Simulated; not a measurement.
# GaCuP: from a guess to a relaxed structure, part 3 of 3

The task: take a trial cell of GaCuP to zero force and stress.

DFT PBE, scalar-relativistic, plane waves, PAW. Earlier steps stand in the parts before.

### 5 Relaxation on the finer mesh

The end of the coarse run is made exact in the group found at a tolerance of 0.06 Å and reduced to its primitive cell.

Input file input.yaml:

```yaml
crystal:
  lattice:
    - [3.5872867353, 0.0, 0.0]
    - [0.0, 3.5872867353, 0.0]
    - [0.0, 0.0, 4.3758127693]
  atoms:
    - { symbol: Ga, position: [0.0, 0.0, 0.5] }
    - { symbol: Cu, position: [0.5, 0.5, 0.5] }
    - { symbol: P, position: [0.5, 0.5, 0.0] }
basis:
  ecutwfc: 420
kpoints:
  mp_grid: { grid: [14, 14, 10] }
hamiltonian:
  xc: pbe
scf:
  occupations: { method: gaussian, width: 0.1 }
output:
  forces: true
  stress: true
  eigenvalues: true
relax:
  adjacent_minimum: "off"
  f_tol: 0.01
  max_steps: 80
  cell: { stress_tol: 0.05 }
```

Started as:

```console
$ dft run input.yaml --threads 1 --pin off --max-ram 2048MiB --backend cpu --events-out ev --progress --plain --runs-dir out
```

The log of the run, shortened:

```text
Warning: RAYON_NUM_THREADS=1 ignored (pool sized by the plan → 1); use --threads N
[...]
Pseudopotentials: kind: paw
Pseudopotential: Ga, paw, valence charge 13, recommended cutoff 420 eV (normal), Ga.paw
Pseudopotential: Cu, paw, valence charge 19, recommended cutoff 420 eV (normal), Cu.paw
Pseudopotential: P, paw, valence charge 5, recommended cutoff 420 eV (normal), P.paw
Functional definition: PBE
[...]
Crystal: 3 atoms, lattice volume = 56.311 Å³
[...]
  cell:  # Å, volume = 56.4473 Å³
    - [3.5964772548441566, 1.2617529024645672e-33, -1.4420033171023625e-32]
    - [1.2617529024645672e-33, 3.5964772548441566, -5.824341522983761e-33]
    - [-1.7589718898848447e-32, -7.104597398988004e-33, 4.364038845797445]
  atoms:
    - { symbol: Ga, position: [-2.0622209282514167e-36, -4.484456696519906e-35, 0.5] }
    - { symbol: Cu, position: [0.49999999999999994, 0.49999999999999994, 0.5] }
    - { symbol: P, position: [0.49999999999999994, 0.49999999999999994, 6.03890394759969e-36] }
```

It took 65 s on 1 thread of Intel Xeon Platinum 8259CL at 2.50GHz (Skylake/Cascade Lake), shared host; peak memory 0.6 GiB.

The steps of the relaxation:

```
step  energy from step 1 (eV/cell)  largest force component (eV/Å)  pressure (GPa)  volume (Å³)
   1                        0.0000                          0.0000           -0.01        56.31
   2                       -0.0002                          0.0000           -0.01        56.36
   3                       -0.0003                          0.0000            0.02        56.45
   4                       -0.0003                          0.0000            0.02        56.45
```

Step 1 is the start. Step 4 repeats the geometry before it on a plane-wave basis chosen anew for that cell, so its energy need not be comparable with the rows above.

|  | before | after | change |
| --- | --- | --- | --- |
| a (Å) | 3.587 | 3.596 | +0.3 % |
| b (Å) | 3.587 | 3.596 | +0.3 % |
| c (Å) | 4.376 | 4.364 | -0.3 % |
| volume (Å³/atom) | 18.77 | 18.82 | +0.2 % |
| shortest distance (Å) | 2.188 | 2.182 | -0.3 % |
| space group (0.01 Å) | P4/mmm | P4/mmm | same |

The run keeps the 16 symmetry operations of the start, so it could not have lowered the symmetry.

### 6 Results

This closing draws on all 3 parts. Changes of volume or cell count from the first structure of part 1.

| quantity | value |
| --- | --- |
| symmetry at the end (tolerance 0.05 Å) | space group P4/mmm (No. 123) |
| conventional cell | a = 3.596 Å, b = 3.596 Å, c = 4.364 Å, α = 90.00°, β = 90.00°, γ = 90.00° |
| volume | 18.82 Å³/atom |
| energy over the elements, black P | +0.39 eV/atom |
| gap on the mesh | none (metal) |

The space group P4/mmm (No. 123) is kept, and the volume per atom shrinks by 48.3 % from the first guess. The formation energy is positive, so the separate elements lie lower. No finished test with a distortion of lower symmetry is shown, so the end may be a saddle point.
